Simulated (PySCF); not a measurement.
# C7H8O: runs on many settings, part 2 of 2

PySCF 2.14.0. Atoms count from 0.

## (6) Indirect couplings: LDA/aug-cc-pVDZ

Job settings and geometry (Å):

```
{"job": {"kind": "j", "xc": "LDA", "basis": "aug-cc-pVDZ", "scf": {"aux": "def2-qzvpp-jkfit"}}, "charge": 0, "multiplicity": 1}
O      2.416131     0.899902    -0.655267
C      1.673552     0.546975     0.490106
C      0.247243     0.183665     0.167085
C     -0.670729     1.141485    -0.522756
C     -1.824785     0.496690    -0.660760
C     -1.607739    -0.846384    -0.054351
C     -0.152626    -1.231354    -0.233804
C     -0.586488    -0.720687     1.058748
H      2.307768     0.207838    -1.317316
H      2.155654    -0.290884     1.018347
H      1.703414     1.427248     1.138744
H     -0.384891     2.129563    -0.822536
H     -2.745223     0.821379    -1.103428
H     -2.384657    -1.594562    -0.018529
H      0.365765    -2.106462    -0.567959
H     -0.519987    -1.055466     2.072267
```

Method: LDA/aug-cc-pVDZ indirect spin-spin coupling, non-relativistic, gas phase.

The log of the run:

```text
final grid: 132640 points
cycle   1  E = -343.5076612639  dE =  1.366e+00  |g| = 7.991e-01  |ddm| = 1.976e+01
cycle   2  E = -343.0774929160  dE =  4.302e-01  |g| = 1.629e+00  |ddm| = 8.685e+00
cycle   3  E = -343.6493529846  dE = -5.719e-01  |g| = 1.820e-01  |ddm| = 6.909e+00
cycle   4  E = -343.6553344108  dE = -5.981e-03  |g| = 8.343e-02  |ddm| = 7.553e-01
cycle   5  E = -343.6567786138  dE = -1.444e-03  |g| = 2.923e-02  |ddm| = 2.748e-01
cycle   6  E = -343.6569237563  dE = -1.451e-04  |g| = 1.673e-02  |ddm| = 1.084e-01
cycle   7  E = -343.6569957927  dE = -7.204e-05  |g| = 4.219e-03  |ddm| = 4.244e-02
cycle   8  E = -343.6570000068  dE = -4.214e-06  |g| = 8.125e-04  |ddm| = 1.378e-02
cycle   9  E = -343.6570001396  dE = -1.328e-07  |g| = 2.956e-04  |ddm| = 3.257e-03
cycle  10  E = -343.6570001585  dE = -1.888e-08  |g| = 1.267e-04  |ddm| = 1.106e-03
cycle  11  E = -343.6570001611  dE = -2.615e-09  |g| = 7.523e-05  |ddm| = 5.719e-04
cycle  12  E = -343.6570001624  dE = -1.307e-09  |g| = 1.211e-05  |ddm| = 2.751e-04
cycle  13  E = -343.6570001624  dE = -2.160e-11  |g| = 8.578e-06  |ddm| = 6.232e-05
converged SCF energy = -343.6570001624

Indirect spin-spin couplings (Hz)
  i      j    bonds     total        FC       PSO       DSO        SD
  0 O    1 C    1     12.785    14.066    -1.168    -0.113         -
  0 O    2 C    2      0.327    -0.080     0.426    -0.020         -
  0 O    3 C    3     -0.053    -0.103     0.061    -0.012         -
  0 O    6 C    3     -0.882    -0.874    -0.013     0.005         -
  0 O    7 C    3     -0.228    -0.432     0.166     0.039         -
  0 O    8 H    1    -81.641   -70.932   -10.307    -0.401         -
  0 O    9 H    2     -0.525    -0.093    -0.583     0.151         -
  0 O   10 H    2     -7.564    -6.862    -0.788     0.085         -
  1 C    2 C    1     69.245    69.818    -0.896     0.323         -
  1 C    3 C    2     -1.476    -1.408    -0.100     0.032         -
  1 C    4 C    3      3.946     3.939     0.079    -0.071         -
  1 C    5 C    3      9.110     9.166     0.020    -0.076         -
  1 C    6 C    2     -3.149    -3.066    -0.109     0.025         -
  1 C    7 C    2     -2.160    -2.088    -0.098     0.026         -
  1 C    8 H    2     -1.160    -1.233     0.554    -0.481         -
  1 C    9 H    1    120.708   119.570     0.051     1.087         -
  1 C   10 H    1    132.804   131.759    -0.020     1.066         -
  1 C   11 H    3      0.468     0.469    -0.066     0.065         -
  1 C   12 H    4      0.297     0.404     0.235    -0.342         -
  1 C   13 H    4      2.156     2.268     0.265    -0.378         -
  1 C   14 H    3      0.601     0.659    -0.016    -0.042         -
  1 C   15 H    3      0.276     0.257     0.040    -0.020         -
  2 C    3 C    1    116.941   118.074    -1.457     0.323         -
  2 C    4 C    2      6.339     6.445    -0.153     0.047         -
  2 C    5 C    2    -17.230   -17.242    -0.068     0.080         -
  2 C    6 C    1     56.418    56.972    -0.857     0.303         -
  2 C    7 C    1     56.533    57.120    -0.887     0.301         -
  2 C    8 H    3      1.635     1.503    -0.151     0.283         -
  2 C    9 H    2     -1.210    -1.174    -0.164     0.129         -
  2 C   10 H    2     -2.746    -2.704    -0.172     0.130         -
  2 C   11 H    2     10.857    11.062    -0.107    -0.098         -
  2 C   12 H    3      6.639     6.836     0.280    -0.477         -
  2 C   13 H    3      7.859     7.991     0.420    -0.552         -
  2 C   14 H    2      2.448     2.548     0.197    -0.296         -
  2 C   15 H    2      2.178     2.294     0.185    -0.301         -
  3 C    4 C    1    172.723   180.513    -8.023     0.233         -
  3 C    5 C    2      4.042     4.175    -0.160     0.027         -
  3 C    6 C    2      0.406     0.395    -0.007     0.018         -
  3 C    7 C    2      0.030     0.020    -0.005     0.016         -
  3 C    9 H    3      4.875     4.992     0.258    -0.375         -
  3 C   10 H    3      1.055     1.030    -0.068     0.092         -
  3 C   11 H    1    177.606   176.700    -0.110     1.016         -
  3 C   12 H    2      5.178     6.753    -1.060    -0.515         -
  3 C   13 H    3      3.720     4.135     0.145    -0.561         -
  3 C   14 H    3     -0.578    -0.472     0.308    -0.415         -
  3 C   15 H    3     -0.563    -0.446     0.298    -0.416         -
  4 C    5 C    1    109.675   110.765    -1.364     0.273         -
  4 C    6 C    2      0.045     0.047    -0.012     0.010         -
  4 C    7 C    2      0.181     0.207    -0.035     0.009         -
  4 C    9 H    4      0.272     0.451     0.190    -0.369         -
  4 C   10 H    4     -0.327    -0.204     0.137    -0.261         -
  4 C   11 H    2      5.018     6.561    -1.028    -0.514         -
  4 C   12 H    1    177.031   176.089     0.010     0.932         -
  4 C   13 H    2      5.405     5.711    -0.070    -0.236         -
  4 C   14 H    3     -0.469    -0.346     0.300    -0.423         -
  4 C   15 H    3     -0.504    -0.380     0.303    -0.427         -
  5 C    6 C    1     48.960    49.535    -0.837     0.262         -
  5 C    7 C    1     48.258    48.805    -0.807     0.260         -
  5 C    9 H    4     -0.480    -0.393     0.219    -0.307         -
  5 C   11 H    3      6.850     7.066     0.310    -0.526         -
  5 C   12 H    2     12.736    12.992    -0.012    -0.243         -
  5 C   13 H    1    141.393   139.978     0.329     1.086         -
  5 C   14 H    2      2.349     2.498     0.243    -0.392         -
  5 C   15 H    2      2.391     2.540     0.251    -0.401         -
  6 C    7 C    1    -14.296   -13.098    -1.447     0.249         -
  6 C    8 H    4      0.214     0.053    -0.199     0.359         -
  6 C    9 H    3      0.917     0.790    -0.042     0.170         -
  6 C   10 H    3      5.923     6.065     0.245    -0.387         -
  6 C   11 H    3      0.664     0.687     0.409    -0.432         -
  6 C   12 H    3      0.913     0.945     0.410    -0.442         -
  6 C   13 H    2      0.066     0.128     0.172    -0.233         -
  6 C   14 H    1    193.987   193.211    -0.346     1.121         -
  6 C   15 H    2     -2.270    -2.027     0.244    -0.486         -
  7 C    8 H    4     -0.440    -0.378     0.151    -0.213         -
  7 C    9 H    3      0.267     0.143    -0.058     0.183         -
  7 C   10 H    3      0.599     0.573     0.077    -0.051         -
  7 C   11 H    3      0.940     0.972     0.406    -0.437         -
  7 C   12 H    3      1.132     1.175     0.404    -0.447         -
  7 C   13 H    2      0.052     0.109     0.178    -0.235         -
  7 C   14 H    2     -2.195    -1.968     0.250    -0.477         -
  7 C   15 H    1    196.170   195.434    -0.369     1.105         -
  8 H    9 H    3     -0.052     0.196     0.912    -1.160         -
  8 H   10 H    3      9.388    10.493     3.316    -4.422         -
  8 H   12 H    6     -0.237    -0.002     0.519    -0.753         -
  8 H   13 H    6     -0.193     0.031     0.600    -0.824         -
  8 H   14 H    5      0.377    -0.026    -1.000     1.403         -
  8 H   15 H    5     -0.278     0.019     0.819    -1.115         -
  9 H   10 H    2     -7.838    -7.407     1.412    -1.842         -
  9 H   11 H    4     -0.699    -0.242     1.163    -1.621         -
  9 H   12 H    5      0.238     0.677     1.036    -1.476         -
  9 H   13 H    5     -0.419    -0.107     0.915    -1.227         -
  9 H   15 H    4      0.167    -0.043    -0.421     0.631         -
 10 H   12 H    5     -0.288     0.049     0.787    -1.124         -
 10 H   13 H    5     -0.324     0.059     1.052    -1.435         -
 10 H   14 H    4     -0.726    -0.246     1.151    -1.631         -
 11 H   12 H    3      2.169     2.721     0.665    -1.217         -
 11 H   13 H    4      0.553     1.266     1.444    -2.157         -
 11 H   14 H    4     -0.525    -0.036     1.271    -1.761         -
 11 H   15 H    4     -0.524    -0.034     1.261    -1.751         -
 12 H   13 H    3      0.792     0.909     0.497    -0.614         -
 12 H   14 H    4     -0.551    -0.070     1.246    -1.727         -
 12 H   15 H    4     -0.525    -0.038     1.256    -1.742         -
 13 H   14 H    3      0.837     1.123     0.740    -1.027         -
 13 H   15 H    3      0.858     1.151     0.762    -1.055         -
 14 H   15 H    3      5.147     5.623     1.057    -1.533         -
```

It took 41 s on 1 thread of Arm Neoverse V1, shared host; peak memory 0.78 GiB.

This basis has no tight s functions, so the Fermi-contact terms are rough.

In short: J(C6,H14) 195.1 Hz, J(C3,H11) 177.6 Hz, J(C4,H12) 177.0 Hz (means over like pairs).

## (7) Run by run: NMR shifts

Shifts (ppm) of some atoms, chosen among heavy atoms and hydrogens apart, with basis size and wall time:

```csv
run,C4,C3,C1,C2,H11,H12,O0,functions,time
PBE0/pcSseg-1,143.5,142.1,65.3,55.2,6.39,6.29,47.3,176,24 s
X3LYP/pcSseg-1,144.0,142.4,67.2,56.5,6.29,6.19,54.1,176,28 s
```

## (8) Comparing the runs: spin-spin couplings

Couplings (Hz), each a mean over the pairs like the one named, with basis size and wall time:

```csv
run,C6–H14,C3–H11,C4–H12,C5–H13,C1–H9,C3–C4,O0–H8,functions,time
KT3/6-31G-J,225.2,198.4,194.9,186.2,159.3,75.9,-47.9,128,23 s
LDA/aug-cc-pVDZ,195.1,177.6,177.0,141.4,126.8,172.7,-81.6,256,41 s
```

## (9) Results

What follows sums up all 2 parts.

```
                                                               quantity                                            value
13C shifts against TMS (PBE0/pcSseg-1, means over atoms taken as alike)         143.5, 142.1, 65.3, 55.2, 55.2, 37.6 ppm
 1H shifts against TMS (PBE0/pcSseg-1, means over atoms taken as alike)           6.39, 6.29, 3.90, 3.87, 1.68, 0.07 ppm
                                 17O shifts against H2O (PBE0/pcSseg-1)                                         47.3 ppm
                            largest coupling of the table (KT3/6-31G-J)                         1J(C,H) C6–H14, 225.2 Hz
                                               range of the shift of O0                                 47.3 to 54.1 ppm
                               range of J(C6,H14), mean over like pairs                                195.1 to 225.2 Hz
                                          property runs in this session  5, of which 1 failed and 0 gave unsound results
```

**Reading.** Single values in the summary come from the first run of each kind that ended normally (PBE0/pcSseg-1; KT3/6-31G-J), which need not be the best level. Of the pairs tabulated at KT3/6-31G-J, C6–H14 (mean over like pairs) couples most strongly (225.2 Hz; Fermi contact 224.0 Hz). Couplings across rotatable bonds belong to this one conformer; where others are populated, the observed values are averages. In ppm, O0 moves most: its shift spreads over 6.9 ppm, from 47.3 (PBE0/pcSseg-1) to 54.1 (X3LYP/pcSseg-1). The coupling C6–H14, as a mean over pairs of its kind, runs from 195.1 Hz (LDA/aug-cc-pVDZ) to 225.2 Hz (KT3/6-31G-J). Couplings from bases without tight functions are rough.
